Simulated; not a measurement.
# B63N64 defect cell: single point, part 2 of 3

The task, for B63N64 defect cell: 5 runs in a chain (single point).

DFT r2SCAN, scalar-relativistic, plane waves, PAW, and further levels as typed in the inputs. Earlier steps stand in the parts before.

### Step 3. Single point

It takes the final geometry of an earlier run.

input.yaml reads:

```yaml
crystal:
  lattice:
    - [9.9929600005, -2.0e-10, 0.0]
    - [-4.9964800005, 8.6541572198, 0.0]
    - [0.0, 0.0, 13.2714]
  atoms:
    - { symbol: "N", position: [0.1708892026, 0.0791016097, 0.125], spin: 0.666667 }
    - { symbol: "N", position: [0.1708892026, 0.3417875929, 0.125], spin: 0.666667 }
    - { symbol: "N", position: [0.9082030581, 0.079101529, 0.125], spin: 0.666666 }
    - { symbol: B, position: [0.0850967328, 0.4161724652, 0.125] }
    - { symbol: B, position: [0.0850967328, 0.9189242676, 0.125] }
    - { symbol: B, position: [0.331066647, 0.1648941253, 0.125] }
    - { symbol: B, position: [0.331066647, 0.4161725218, 0.125] }
    - { symbol: B, position: [0.8338181628, 0.1648939841, 0.125] }
    - { symbol: B, position: [0.8338181628, 0.9189241787, 0.125] }
    - { symbol: "N", position: [0.4170046366, 0.3335023183, 0.125] }
    - { symbol: "N", position: [0.916488462, 0.3335020029, 0.125] }
    - { symbol: "N", position: [0.916488462, 0.8329864591, 0.125] }
    - { symbol: "N", position: [0.083332612, 0.166666306, 0.3711613748] }
    - { symbol: "N", position: [0.083332612, 0.166666306, 0.8788386252] }
    - { symbol: B, position: [0.1665511787, 0.0834477551, 0.3707796857] }
    - { symbol: B, position: [0.1665511787, 0.0834477551, 0.8792203143] }
    - { symbol: B, position: [0.1665511787, 0.3331034236, 0.3707796857] }
    - { symbol: B, position: [0.1665511787, 0.3331034236, 0.8792203143] }
    - { symbol: B, position: [0.9168955298, 0.0834477649, 0.37077983] }
    - { symbol: B, position: [0.9168955298, 0.0834477649, 0.87922017] }
    - { symbol: "N", position: [0.1669891713, 0.5848544345, 0.125] }
    - { symbol: "N", position: [0.1669891713, 0.8321347368, 0.125] }
    - { symbol: "N", position: [0.4178560729, 0.0830016182, 0.125] }
    - { symbol: "N", position: [0.4178560729, 0.5848544547, 0.125] }
    - { symbol: "N", position: [0.6651362825, 0.0830015599, 0.125] }
    - { symbol: "N", position: [0.6651362825, 0.8321347226, 0.125] }
    - { symbol: "N", position: [0.083297679, 0.4166648025, 0.3733403973] }
    - { symbol: "N", position: [0.083297679, 0.4166648025, 0.8766596027] }
    - { symbol: "N", position: [0.083297679, 0.9166328765, 0.3733403973] }
    - { symbol: "N", position: [0.083297679, 0.9166328765, 0.8766596027] }
    - { symbol: "N", position: [0.3333660327, 0.1667012381, 0.3733402542] }
    - { symbol: "N", position: [0.3333660327, 0.1667012381, 0.8766597458] }
    - { symbol: "N", position: [0.3333660327, 0.4166647946, 0.3733402542] }
    - { symbol: "N", position: [0.3333660327, 0.4166647946, 0.8766597458] }
    - { symbol: "N", position: [0.8333341087, 0.1667012346, 0.3733404188] }
    - { symbol: "N", position: [0.8333341087, 0.1667012346, 0.8766595812] }
    - { symbol: "N", position: [0.8333341087, 0.9166328741, 0.3733404188] }
    - { symbol: "N", position: [0.8333341087, 0.9166328741, 0.8766595812] }
    - { symbol: B, position: [0.3333449992, 0.6666992333, 0.125] }
    - { symbol: B, position: [0.3333449992, 0.9166457659, 0.125] }
    - { symbol: B, position: [0.5829079892, 0.4164539946, 0.125] }
    - { symbol: B, position: [0.58329129, 0.916645645, 0.125] }
    - { symbol: B, position: [0.833536778, 0.4164539494, 0.125] }
    - { symbol: B, position: [0.833536778, 0.6670828286, 0.125] }
    - { symbol: B, position: [0.4164793822, 0.3332396911, 0.3731195863] }
    - { symbol: B, position: [0.4164793822, 0.3332396911, 0.8768804137] }
    - { symbol: B, position: [0.916759262, 0.333239702, 0.3731197328] }
    - { symbol: B, position: [0.916759262, 0.333239702, 0.8768802672] }
    - { symbol: B, position: [0.916759262, 0.83351956, 0.3731197328] }
    - { symbol: B, position: [0.916759262, 0.83351956, 0.8768802672] }
    - { symbol: B, position: [0.0838545017, 0.6669272508, 0.125] }
    - { symbol: B, position: [0.5830635234, 0.1661362868, 0.125] }
    - { symbol: B, position: [0.5830635234, 0.6669272366, 0.125] }
    - { symbol: B, position: [0.1665975947, 0.5831757858, 0.3736280602] }
    - { symbol: B, position: [0.1665975947, 0.5831757858, 0.8763719398] }
    - { symbol: B, position: [0.1665975947, 0.8334218089, 0.3736280602] }
    - { symbol: B, position: [0.1665975947, 0.8334218089, 0.8763719398] }
    - { symbol: B, position: [0.416577132, 0.0834013454, 0.3736279977] }
    - { symbol: B, position: [0.416577132, 0.0834013454, 0.8763720023] }
    - { symbol: B, position: [0.416577132, 0.5831757866, 0.3736279977] }
    - { symbol: B, position: [0.416577132, 0.5831757866, 0.8763720023] }
    - { symbol: B, position: [0.6668231424, 0.0834013487, 0.3736280845] }
    - { symbol: B, position: [0.6668231424, 0.0834013487, 0.8763719155] }
    - { symbol: B, position: [0.6668231424, 0.8334217937, 0.3736280845] }
    - { symbol: B, position: [0.6668231424, 0.8334217937, 0.8763719155] }
    - { symbol: "N", position: [0.666649956, 0.3333089207, 0.125] }
    - { symbol: "N", position: [0.666649956, 0.5833410353, 0.125] }
    - { symbol: "N", position: [0.9166818314, 0.5833409157, 0.125] }
    - { symbol: "N", position: [0.3333283507, 0.6666577885, 0.374503487] }
    - { symbol: "N", position: [0.3333283507, 0.6666577885, 0.875496513] }
    - { symbol: "N", position: [0.3333283507, 0.9166705621, 0.374503487] }
    - { symbol: "N", position: [0.3333283507, 0.9166705621, 0.875496513] }
    - { symbol: "N", position: [0.5833378875, 0.4166689438, 0.3747224924] }
    - { symbol: "N", position: [0.5833378875, 0.4166689438, 0.8752775076] }
    - { symbol: "N", position: [0.5833411234, 0.9166705617, 0.3745035171] }
    - { symbol: "N", position: [0.5833411234, 0.9166705617, 0.8754964829] }
    - { symbol: "N", position: [0.8333299808, 0.4166689438, 0.3747225859] }
    - { symbol: "N", position: [0.8333299808, 0.4166689438, 0.8752774141] }
    - { symbol: "N", position: [0.8333299808, 0.6666610369, 0.3747225859] }
    - { symbol: "N", position: [0.8333299808, 0.6666610369, 0.8752774141] }
    - { symbol: "N", position: [0.4166604439, 0.833330222, 0.125] }
    - { symbol: "N", position: [0.0833145624, 0.6666572812, 0.3747269557] }
    - { symbol: "N", position: [0.0833145624, 0.6666572812, 0.8752730443] }
    - { symbol: "N", position: [0.5833416313, 0.1666843607, 0.3747268846] }
    - { symbol: "N", position: [0.5833416313, 0.1666843607, 0.8752731154] }
    - { symbol: "N", position: [0.5833416313, 0.6666572706, 0.3747268846] }
    - { symbol: "N", position: [0.5833416313, 0.6666572706, 0.8752731154] }
    - { symbol: B, position: [0.6666567201, 0.3333144868, 0.3743103721] }
    - { symbol: B, position: [0.6666567201, 0.3333144868, 0.8756896279] }
    - { symbol: B, position: [0.6666567201, 0.5833422333, 0.3743103721] }
    - { symbol: B, position: [0.6666567201, 0.5833422333, 0.8756896279] }
    - { symbol: B, position: [0.9166844693, 0.5833422346, 0.3743104427] }
    - { symbol: B, position: [0.9166844693, 0.5833422346, 0.8756895573] }
    - { symbol: B, position: [0.0833407184, 0.1666703592, 0.625] }
    - { symbol: B, position: [0.4166659594, 0.8333329797, 0.3741028774] }
    - { symbol: B, position: [0.4166659594, 0.8333329797, 0.8758971226] }
    - { symbol: "N", position: [0.1666684391, 0.0833426873, 0.625] }
    - { symbol: "N", position: [0.1666684391, 0.3333257519, 0.625] }
    - { symbol: "N", position: [0.9166853751, 0.0833426876, 0.625] }
    - { symbol: B, position: [0.0833512352, 0.4166404389, 0.625] }
    - { symbol: B, position: [0.0833512352, 0.9167107964, 0.625] }
    - { symbol: B, position: [0.3333002716, 0.1666598309, 0.625] }
    - { symbol: B, position: [0.3333002716, 0.4166404407, 0.625] }
    - { symbol: B, position: [0.8333706254, 0.1666598321, 0.625] }
    - { symbol: B, position: [0.8333706254, 0.9167107933, 0.625] }
    - { symbol: "N", position: [0.4166674037, 0.3333337019, 0.625] }
    - { symbol: "N", position: [0.9166774187, 0.3333336998, 0.625] }
    - { symbol: "N", position: [0.9166774187, 0.8333437189, 0.625] }
    - { symbol: "N", position: [0.1666735417, 0.5833316031, 0.625] }
    - { symbol: "N", position: [0.1666735417, 0.8333419385, 0.625] }
    - { symbol: "N", position: [0.4166691803, 0.0833375764, 0.625] }
    - { symbol: "N", position: [0.4166691803, 0.5833316039, 0.625] }
    - { symbol: "N", position: [0.6666795163, 0.0833375757, 0.625] }
    - { symbol: "N", position: [0.6666795163, 0.8333419406, 0.625] }
    - { symbol: B, position: [0.3333347875, 0.6666585169, 0.625] }
    - { symbol: B, position: [0.3333347875, 0.9166762705, 0.625] }
    - { symbol: B, position: [0.5833114896, 0.4166557448, 0.625] }
    - { symbol: B, position: [0.5833525421, 0.916676271, 0.625] }
    - { symbol: B, position: [0.8333553196, 0.4166557429, 0.625] }
    - { symbol: B, position: [0.8333553196, 0.6666995767, 0.625] }
    - { symbol: B, position: [0.0833587201, 0.66667936, 0.625] }
    - { symbol: B, position: [0.5833317022, 0.1666523396, 0.625] }
    - { symbol: B, position: [0.5833317022, 0.6666793626, 0.625] }
    - { symbol: "N", position: [0.6666731436, 0.3333351687, 0.625] }
    - { symbol: "N", position: [0.6666731436, 0.5833379749, 0.625] }
    - { symbol: "N", position: [0.9166759466, 0.5833379733, 0.625] }
    - { symbol: "N", position: [0.4166740773, 0.8333370387, 0.625] }
magnetization:
  spin_polarized: true
total_charge: -1
scf:
  occupations:
    method: explicit
    values: { up: [[1, 1, 1]], down: [[0, 0.5, 0.5]] }
  n_extra_bands: 6
output:
  forces: true
  stress: false
  eigenvalues: true
kpoints:
  mp_grid: { grid: [1, 1, 1] }
hamiltonian:
  xc: r2scan
```

Started as:

```bash
$ dft run input.yaml --threads 8 --pin off --max-ram 18432MiB --backend cpu --events-out ev --progress --plain --runs-dir out
```

The program printed, cut to the lines that bear on the results:

```text
Warning: RAYON_NUM_THREADS=8 ignored (pool sized by the plan → 8); use --threads N
scf.n_extra_bands = 6 over 256 filled bands (N_el = 510.0): the run solves 262 bands
[...]
Pseudopotentials: kind: paw
Pseudopotential: N, paw, valence charge 5, recommended cutoff 500 eV (meta_gga), N.paw
Pseudopotential: B, paw, valence charge 3, recommended cutoff 500 eV (meta_gga), B.paw
Functional definition: r2SCAN
[...]
Crystal: 127 atoms, lattice volume = 1147.719 Å³
[...]
Fermi energy:    7.339278 eV
[...]
--- Forces (eV/Å), atoms counted from 1 ---
  atom   1  N      0.19544857    -0.11279011     0.00000000
  atom   2  N      0.00004519     0.22565849     0.00000000
  atom   3  N     -0.19530640    -0.11276020     0.00000000
  atom   4  B      0.03272860    -0.04376514     0.00000000
  atom   5  B     -0.02153743     0.05022638     0.00000000
  atom   6  B     -0.05426889    -0.00650462     0.00000000
  atom   7  B     -0.03276761    -0.04374593     0.00000000
  atom   8  B      0.05412890    -0.00639460     0.00000000
[...]
--- Band table (eV) ---
[...]
```

It took 73 s on 8 threads of Intel Xeon Platinum 8259CL at 2.50GHz (Skylake/Cascade Lake), shared host; peak memory 4.5 GiB.

### Step 4. Single point

It takes the final geometry of an earlier run.

input.yaml reads:

```yaml
crystal:
  lattice:
    - [9.9929600005, -2.0e-10, 0.0]
    - [-4.9964800005, 8.6541572198, 0.0]
    - [0.0, 0.0, 13.2714]
  atoms:
    - { symbol: "N", position: [0.1713807912, 0.081798416, 0.1378084032], spin: 0.666667 }
    - { symbol: "N", position: [0.1713501339, 0.3392085929, 0.13801361], spin: 0.666667 }
    - { symbol: "N", position: [0.9041516021, 0.0769138388, 0.093934394], spin: 0.666666 }
    - { symbol: B, position: [0.0826925384, 0.4107700969, 0.1259527668] }
    - { symbol: B, position: [0.082655587, 0.9215728481, 0.1258355575] }
    - { symbol: B, position: [0.3313912275, 0.1661222546, 0.1336462588] }
    - { symbol: B, position: [0.3313511755, 0.414993247, 0.1336923857] }
    - { symbol: B, position: [0.8287228848, 0.1616127288, 0.1097466144] }
    - { symbol: B, position: [0.8287052329, 0.9167951771, 0.109747593] }
    - { symbol: "N", position: [0.4182525351, 0.3339956412, 0.1324430705] }
    - { symbol: "N", position: [0.9143826201, 0.3302079695, 0.1170196057] }
    - { symbol: "N", position: [0.9143717511, 0.8338555681, 0.1169633166] }
    - { symbol: "N", position: [0.0837891048, 0.1667872188, 0.3727104735] }
    - { symbol: "N", position: [0.0843457858, 0.1670049524, 0.8783340859] }
    - { symbol: B, position: [0.167083878, 0.0836123069, 0.3718100433] }
    - { symbol: B, position: [0.1674518596, 0.0837690283, 0.879402606] }
    - { symbol: B, position: [0.1670857076, 0.3332609481, 0.3718258464] }
    - { symbol: B, position: [0.1674512654, 0.333348553, 0.8794066581] }
    - { symbol: B, position: [0.9175181554, 0.0836527289, 0.3713082376] }
    - { symbol: B, position: [0.9177478529, 0.083708307, 0.8784359186] }
    - { symbol: "N", position: [0.1647928397, 0.5817277564, 0.1255182637] }
    - { symbol: "N", position: [0.1647900825, 0.8327482742, 0.1254466722] }
    - { symbol: "N", position: [0.4161300155, 0.0825182445, 0.1283701851] }
    - { symbol: "N", position: [0.4161347295, 0.5833172984, 0.1283314978] }
    - { symbol: "N", position: [0.6624002123, 0.0814387596, 0.1245211578] }
    - { symbol: "N", position: [0.6624029498, 0.8306698371, 0.1245757176] }
    - { symbol: "N", position: [0.0837568847, 0.4168175802, 0.3740628887] }
    - { symbol: "N", position: [0.0841899301, 0.4168980031, 0.8768110035] }
    - { symbol: "N", position: [0.0837581634, 0.9167273796, 0.3740304088] }
    - { symbol: "N", position: [0.084189734, 0.9169569348, 0.8768050539] }
    - { symbol: "N", position: [0.3339154183, 0.166870187, 0.3750465899] }
    - { symbol: "N", position: [0.3342597525, 0.1669852332, 0.8782307636] }
    - { symbol: "N", position: [0.3339177241, 0.4168329182, 0.3750899964] }
    - { symbol: "N", position: [0.3342589301, 0.4169392834, 0.8782385496] }
    - { symbol: "N", position: [0.8338668707, 0.1668106173, 0.3724317857] }
    - { symbol: "N", position: [0.8341418573, 0.1670141654, 0.8744745163] }
    - { symbol: "N", position: [0.8338672412, 0.9168431388, 0.3724331192] }
    - { symbol: "N", position: [0.8341424323, 0.9167946854, 0.8744728412] }
    - { symbol: B, position: [0.3310870966, 0.6646894852, 0.1270458836] }
    - { symbol: B, position: [0.3310747201, 0.9160954794, 0.1270357857] }
    - { symbol: B, position: [0.5831662449, 0.4164382837, 0.1274689418] }
    - { symbol: B, position: [0.5799986834, 0.9148525287, 0.1250470308] }
    - { symbol: B, position: [0.8328986554, 0.4152560551, 0.1222391095] }
    - { symbol: B, position: [0.8328965239, 0.6673251977, 0.1222247639] }
    - { symbol: B, position: [0.4170205754, 0.3334047409, 0.374536466] }
    - { symbol: B, position: [0.4173936125, 0.3335295693, 0.8784196705] }
    - { symbol: B, position: [0.9173173284, 0.3334212772, 0.3729181845] }
    - { symbol: B, position: [0.9175959761, 0.3335039459, 0.8759618033] }
    - { symbol: B, position: [0.9173162366, 0.8336813345, 0.3729067228] }
    - { symbol: B, position: [0.9175958915, 0.8337582865, 0.875955228] }
    - { symbol: B, position: [0.0824947094, 0.6660869205, 0.124113573] }
    - { symbol: B, position: [0.5812560137, 0.1654690201, 0.1268246033] }
    - { symbol: B, position: [0.5812549585, 0.6654917297, 0.1268298487] }
    - { symbol: B, position: [0.1670866251, 0.5832932306, 0.3741126391] }
    - { symbol: B, position: [0.1674679148, 0.5834453189, 0.8769811325] }
    - { symbol: B, position: [0.1670859252, 0.8335769183, 0.3741000567] }
    - { symbol: B, position: [0.1674688576, 0.8336871264, 0.8769757287] }
    - { symbol: B, position: [0.4170821707, 0.083575051, 0.3744238985] }
    - { symbol: B, position: [0.4174678271, 0.0836869788, 0.8773769069] }
    - { symbol: B, position: [0.417082095, 0.5832923515, 0.3744516166] }
    - { symbol: B, position: [0.4174672614, 0.5834470846, 0.8773866714] }
    - { symbol: B, position: [0.6673209018, 0.0835487902, 0.3729947964] }
    - { symbol: B, position: [0.6676878767, 0.0836769013, 0.8752639876] }
    - { symbol: B, position: [0.6673203801, 0.833558465, 0.3729968854] }
    - { symbol: B, position: [0.6676889415, 0.8336773786, 0.8752633789] }
    - { symbol: "N", position: [0.6662675028, 0.3326637203, 0.1252871664] }
    - { symbol: "N", position: [0.6662729067, 0.5833145521, 0.1252947248] }
    - { symbol: "N", position: [0.9155225078, 0.5826055942, 0.1233953382] }
    - { symbol: "N", position: [0.3338389761, 0.6668040189, 0.3750650356] }
    - { symbol: "N", position: [0.3341954818, 0.6669086559, 0.8764583561] }
    - { symbol: "N", position: [0.3338379971, 0.9168215537, 0.3750508443] }
    - { symbol: "N", position: [0.3341965605, 0.9169535443, 0.8764501188] }
    - { symbol: "N", position: [0.5839356479, 0.4168600303, 0.3754620308] }
    - { symbol: "N", position: [0.584213994, 0.4169396475, 0.8762694403] }
    - { symbol: "N", position: [0.5838509674, 0.9168196501, 0.3740275528] }
    - { symbol: "N", position: [0.5841715777, 0.9169177764, 0.8749690826] }
    - { symbol: "N", position: [0.8338750799, 0.4168169147, 0.3741859225] }
    - { symbol: "N", position: [0.8341980731, 0.4169575301, 0.8746254957] }
    - { symbol: "N", position: [0.8338757594, 0.6668439561, 0.3741810823] }
    - { symbol: "N", position: [0.8341984405, 0.666905529, 0.8746172525] }
    - { symbol: "N", position: [0.413740564, 0.8317258501, 0.1264696697] }
    - { symbol: "N", position: [0.0838251897, 0.6668059959, 0.3747949741] }
    - { symbol: "N", position: [0.084196082, 0.6669305635, 0.875572827] }
    - { symbol: "N", position: [0.5838901616, 0.1668430138, 0.3747690392] }
    - { symbol: "N", position: [0.5841945022, 0.1669562082, 0.8754470946] }
    - { symbol: "N", position: [0.5838909297, 0.6668337451, 0.3747795728] }
    - { symbol: "N", position: [0.5841946312, 0.6669035876, 0.8754509137] }
    - { symbol: B, position: [0.6671973502, 0.3334912553, 0.3743137927] }
    - { symbol: B, position: [0.6675387379, 0.3336035404, 0.8758239885] }
    - { symbol: B, position: [0.667197442, 0.5834918302, 0.3743182722] }
    - { symbol: B, position: [0.6675384563, 0.5836003409, 0.8758224946] }
    - { symbol: B, position: [0.9172159088, 0.5835000729, 0.3739735747] }
    - { symbol: B, position: [0.917544479, 0.5836050626, 0.875393803] }
    - { symbol: B, position: [0.0838841484, 0.1667472702, 0.6251530305] }
    - { symbol: B, position: [0.4171494569, 0.8334673328, 0.374293735] }
    - { symbol: B, position: [0.417528606, 0.8335969797, 0.8764144163] }
    - { symbol: "N", position: [0.1672053485, 0.0834116502, 0.6253614319] }
    - { symbol: "N", position: [0.1672053388, 0.3334032043, 0.625368919] }
    - { symbol: "N", position: [0.9172208361, 0.0834152702, 0.6248118986] }
    - { symbol: B, position: [0.0838851886, 0.41670735, 0.6250933389] }
    - { symbol: B, position: [0.0838837581, 0.9167873694, 0.6250892046] }
    - { symbol: B, position: [0.3338285607, 0.1667306397, 0.6254040077] }
    - { symbol: B, position: [0.3338286204, 0.4167070035, 0.6254080681] }
    - { symbol: B, position: [0.8339060986, 0.16673361, 0.6248962252] }
    - { symbol: B, position: [0.8339049995, 0.9167819845, 0.6248962934] }
    - { symbol: "N", position: [0.4172005613, 0.3334051526, 0.6255412318] }
    - { symbol: "N", position: [0.9172090586, 0.3334067263, 0.624879126] }
    - { symbol: "N", position: [0.9172094634, 0.8334124727, 0.6248763145] }
    - { symbol: "N", position: [0.1672043171, 0.5834028903, 0.6251838799] }
    - { symbol: "N", position: [0.1672041049, 0.8334105321, 0.6251794808] }
    - { symbol: "N", position: [0.4172001992, 0.0834053045, 0.6253439728] }
    - { symbol: "N", position: [0.4172016504, 0.5834044229, 0.6253514022] }
    - { symbol: "N", position: [0.6672065283, 0.0834047505, 0.6249028326] }
    - { symbol: "N", position: [0.6672066903, 0.8334118475, 0.6249079418] }
    - { symbol: B, position: [0.333864662, 0.6667264176, 0.6252286975] }
    - { symbol: B, position: [0.3338629306, 0.91674703, 0.6252255516] }
    - { symbol: B, position: [0.5838381235, 0.4167235497, 0.6252519776] }
    - { symbol: B, position: [0.5838821197, 0.9167461461, 0.6249801587] }
    - { symbol: B, position: [0.8338856366, 0.416725037, 0.6249527395] }
    - { symbol: B, position: [0.8338848966, 0.6667694918, 0.6249536141] }
    - { symbol: B, position: [0.0838889549, 0.6667493105, 0.6250567113] }
    - { symbol: B, position: [0.5838609033, 0.1667230863, 0.6251138015] }
    - { symbol: B, position: [0.583861001, 0.6667473116, 0.6251196464] }
    - { symbol: "N", position: [0.6672026168, 0.3334042302, 0.6251115707] }
    - { symbol: "N", position: [0.6672032039, 0.5834080858, 0.6251157566] }
    - { symbol: "N", position: [0.9172064049, 0.5834080731, 0.6249271126] }
    - { symbol: "N", position: [0.4172006753, 0.8334047369, 0.6251779832] }
  symmetry: { detect: false }
magnetization:
  spin_polarized: true
total_charge: -1
scf:
  occupations: { method: explicit, values: { up: [[1, 1, 1]], down: [[0, 1, 0]] } }
  n_extra_bands: 6
output:
  forces: true
  stress: false
  eigenvalues: true
kpoints:
  mp_grid: { grid: [1, 1, 1] }
hamiltonian:
  xc: r2scan
```

Started as:

```bash
$ dft run input.yaml --threads 8 --pin off --max-ram 18432MiB --backend cpu --events-out ev --progress --plain --runs-dir out
```

The program printed, cut to the lines that bear on the results:

```text
Warning: RAYON_NUM_THREADS=8 ignored (pool sized by the plan → 8); use --threads N
scf.n_extra_bands = 6 over 256 filled bands (N_el = 510.0): the run solves 262 bands
[...]
[... 4 set-up lines as earlier in the session ...]
[...]
Crystal: 127 atoms, lattice volume = 1147.719 Å³
[...]
Fermi energy:    6.720538 eV
[...]
--- Forces (eV/Å), atoms counted from 1 ---
  atom   1  N      0.16683410    -0.12767092    -0.01992693
  atom   2  N     -0.02804259     0.21529458    -0.02279928
  atom   3  N      0.13111970     0.07688900     0.08031369
  atom   4  B      0.27604453    -0.07614316     0.02420521
  atom   5  B      0.07719943     0.27830863     0.02421389
  atom   6  B     -0.19040258     0.01258695    -0.04044832
  atom   7  B     -0.07837376    -0.17629185    -0.03928996
  atom   8  B     -0.58557985     0.56632801     0.04828007
[...]
--- Band table (eV) ---
[...]
```

Run time: 83 s. Hardware: 8 threads of Intel Xeon Platinum 8259CL at 2.50GHz (Skylake/Cascade Lake), shared host; peak memory 4.5 GiB.

(Continued in part 3 of 3.)
